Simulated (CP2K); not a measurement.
# C2H7FOSn (SMILES [CH3][Sn]([CH3])([OH])[F]) at PM6

Aim: the vertical electron affinity of C2H7FOSn at PM6, from 2 runs. 

Program for the calculation: CP2K 2026.2.

4 further runs of the same task are left out: 1 that didn't finish, 3 set aside as unsound or not needed.

### 1 Starting point

C2H7FOSn: 12 atoms, total charge 0, spin state singlet. As SMILES, `[CH3][Sn]([CH3])([OH])[F]`. Geometry: a rough force-field guess. This is one conformer, not always the lowest.

Bond lengths: C1–Sn2 2.084 Å, Sn2–C3 2.121 Å, Sn2–O4 1.980 Å, Sn2–F5 1.944 Å, C1–H6 1.135 Å, C1–H7 1.149 Å, C1–H8 1.064 Å, C3–H9 1.132 Å, C3–H10 1.094 Å, C3–H11 1.138 Å, O4–H12 0.939 Å. Some angles: C1–Sn2–C3 107.8°, C1–Sn2–O4 111.9°, C1–Sn2–F5 110.6°, C3–Sn2–O4 109.0°, C3–Sn2–F5 110.3°, O4–Sn2–F5 107.3°, Sn2–C1–H6 112.3°, Sn2–C1–H7 109.5°, Sn2–C1–H8 112.3°, Sn2–C3–H9 111.0°.

### 2 The energy at PM6

File gas.inp:

```
&GLOBAL
    PROJECT_NAME gas
    RUN_TYPE ENERGY
    PRINT_LEVEL MEDIUM
&END GLOBAL
&FORCE_EVAL
    METHOD QUICKSTEP
    &DFT
        &QS
            METHOD PM6
            EPS_DEFAULT 1.0E-10
            &SE
                &COULOMB
                    CUTOFF [angstrom] 50
                    RC_RANGE [angstrom] 0
                &END COULOMB
                &EXCHANGE
                    CUTOFF [angstrom] 50
                    RC_RANGE [angstrom] 0
                &END EXCHANGE
            &END SE
        &END QS
        &POISSON
            PERIODIC NONE
            POISSON_SOLVER ANALYTIC
        &END POISSON
        &SCF
            SCF_GUESS ATOMIC
            EPS_SCF 1.0E-06
            MAX_SCF 50
            &OT
                MINIMIZER DIIS
                PRECONDITIONER FULL_SINGLE_INVERSE
            &END OT
            &OUTER_SCF
                EPS_SCF 1.0E-06
                MAX_SCF 5
            &END OUTER_SCF
        &END SCF
        &PRINT
            &MOMENTS
                PERIODIC F
                REFERENCE COM
                MAX_MOMENT 1
            &END MOMENTS
            &MO_CUBES
                NLUMO 1
                NHOMO -1
                WRITE_CUBE F
            &END MO_CUBES
            &HIRSHFELD OFF
            &END HIRSHFELD
        &END PRINT
    &END DFT
    &SUBSYS
        &CELL
            ABC 12.4 11.7 12.3
            PERIODIC NONE
        &END CELL
        &COORD
            C     -1.671200     0.837700    -0.067600
            Sn     0.298600     0.286900    -0.469300
            C      0.985300    -0.890800     1.155200
            O      0.443000    -0.770400    -2.136900
            F      1.418600     1.861600    -0.683100
            H     -1.755700     1.495800     0.853300
            H     -2.067800     1.496600    -0.921600
            H     -2.314600    -0.003800     0.027600
            H      2.068100    -1.186500     1.012300
            H      0.380900    -1.790600     1.304600
            H      0.970100    -0.292000     2.122400
            H      1.321700    -1.099700    -2.162900
        &END COORD
        &TOPOLOGY
            &CENTER_COORDINATES
            &END CENTER_COORDINATES
        &END TOPOLOGY
    &END SUBSYS
&END FORCE_EVAL
```

Run with:

```
$ OMP_NUM_THREADS=1 cp2k.psmp gas.inp > gas.out
```

Standard output (excerpt; [...] marks lines left out):

```text
CP2K| version string:                                       CP2K version 2026.2
[...]
 GLOBAL| Method name                                                        CP2K
[...]
 GLOBAL| Run type                                                         ENERGY
[...]
                             - Atoms:                                         12
[...]
                             - Spherical basis functions:                     27
[...]
 Number of electrons:                                                         32
[...]
     1 OT DIIS     0.80E-01    0.0     0.26825630       -37.4643542875 -3.75E+01
[...]
    10 OT DIIS     0.80E-01    0.0     0.00000076       -43.2816426665 -1.20E-10
  *** SCF run converged in    10 steps ***
  Core-core repulsion energy [eV]:                           2148.86413601115510
  Core Hamiltonian energy [eV]:                             -1998.35494707907401
  Two-electron integral energy [eV]:                        -2656.52516294689985
  Electronic energy [eV]:                                   -3326.61752855252416
  Total energy [eV]:                                        -1177.75339254136884
  Atomic reference energy [eV]:                              1172.92531695515481
  Heat of formation [kcal/mol]:                              -111.33807681320897
[...]
 SE_DIPOLE| Moment [Debye]          0.69506362       1.37096585      -2.44342771
 SE_DIPOLE| Derivative [a.u.]       0.00000000       0.00000000       0.00000000
 *** WARNING in qs_scf_post_se.F:140 :: Printing of MO cube files not ***
 *** implemented for Semi-Empirical method.                           ***
 ENERGY| Total FORCE_EVAL ( QS ) energy [hartree]            -43.281642666534275
[...]
```

It took 1.1 s on 1 thread of Arm Neoverse N1, shared host; peak memory 0.14 GiB.

### 3 The doublet anion at the same level

File calc.inp:

```
&force_eval
   method QUICKSTEP
   &dft
      charge -1
      multiplicity 2
      spin_polarized T
      &qs
         method PM6
         eps_default 1.0E-10
         &se
            &coulomb
               cutoff [angstrom] 50
               rc_range [angstrom] 0
            &end
            &exchange
               cutoff [angstrom] 50
               rc_range [angstrom] 0
            &end
         &end
      &end
      &poisson
         periodic NONE
         poisson_solver ANALYTIC
      &end
      &scf
         scf_guess ATOMIC
         eps_scf 1.0E-06
         max_scf 50
         &ot
            minimizer DIIS
            preconditioner FULL_SINGLE_INVERSE
         &end
         &outer_scf
            eps_scf 1.0E-06
            max_scf 10
         &end
      &end
      &print
         &moments
            periodic F
            reference COM
            max_moment 1
         &end
         &mo_cubes
            nlumo 5
            nhomo -1
            write_cube F
         &end
         &hirshfeld OFF
         &end
      &end
   &end
   &subsys
      &cell
         abc 12.4 11.7 12.3
         periodic NONE
      &end
      &coord
         C     -1.671200     0.837700    -0.067600
         Sn     0.298600     0.286900    -0.469300
         C      0.985300    -0.890800     1.155200
         O      0.443000    -0.770400    -2.136900
         F      1.418600     1.861600    -0.683100
         H     -1.755700     1.495800     0.853300
         H     -2.067800     1.496600    -0.921600
         H     -2.314600    -0.003800     0.027600
         H      2.068100    -1.186500     1.012300
         H      0.380900    -1.790600     1.304600
         H      0.970100    -0.292000     2.122400
         H      1.321700    -1.099700    -2.162900
      &end
      &topology
         &center_coordinates
         &end
      &end
   &end
&end

&global
   project_name calc
   run_type ENERGY
   print_level MEDIUM
&end
```

Run with:

```
$ OMP_NUM_THREADS=1 cp2k.psmp -i calc.inp -o calc.out
```

Standard output (excerpt; [...] marks lines left out):

```text
CP2K| version string:                                       CP2K version 2026.2
[...]
 GLOBAL| Method name                                                        CP2K
[...]
 GLOBAL| Run type                                                         ENERGY
[...]
                             - Atoms:                                         12
[...]
                             - Spherical basis functions:                     27
[...]
 Number of electrons:                                                         17
[...]
     1 OT DIIS     0.80E-01    0.0     0.13123673       -37.5853782549 -3.76E+01
[...]
    26 OT DIIS     0.80E-01    0.0     0.00000093       -43.2899099300 -3.75E-10
  *** SCF run converged in    26 steps ***
  Core-core repulsion energy [eV]:                           2148.86413601115510
  Core Hamiltonian energy [eV]:                             -2027.13051928360210
  Two-electron integral energy [eV]:                        -2599.42394589886771
  Electronic energy [eV]:                                   -3326.84249223303595
  Total energy [eV]:                                        -1177.97835622188109
  Atomic reference energy [eV]:                              1172.92531695515481
  Heat of formation [kcal/mol]:                              -116.52586293912525
[...]
 SE_DIPOLE| Moment [Debye]          0.90532681       1.36687897      -2.52237229
 SE_DIPOLE| Derivative [a.u.]       0.00000000       0.00000000       0.00000000
 *** WARNING in qs_scf_post_se.F:140 :: Printing of MO cube files not ***
 *** implemented for Semi-Empirical method.                           ***
 ENERGY| Total FORCE_EVAL ( QS ) energy [hartree]            -43.289909930033183
[...]
```

Run time: 2.1 s. Hardware: 1 thread of Arm Neoverse N1, shared host; peak memory 0.14 GiB.

### 4 Summary of results

At PM6:

| quantity | value |
| --- | --- |
| singlet C2H7FOSn: total energy | -43.28164 Eh |
| singlet C2H7FOSn: dipole moment | 2.89 D |
| singlet C2H7FOSn: heat of formation | -111.3 kcal/mol |
| doublet anion: total energy | -43.28991 Eh |
| doublet anion: heat of formation | -116.5 kcal/mol |
| vertical electron affinity (to the doublet anion) | 0.225 eV |

In words: At fixed nuclei the extra electron is bound by 0.22 eV (5.2 kcal/mol). A minimal valence basis can't be trusted even for the sign of an electron affinity.
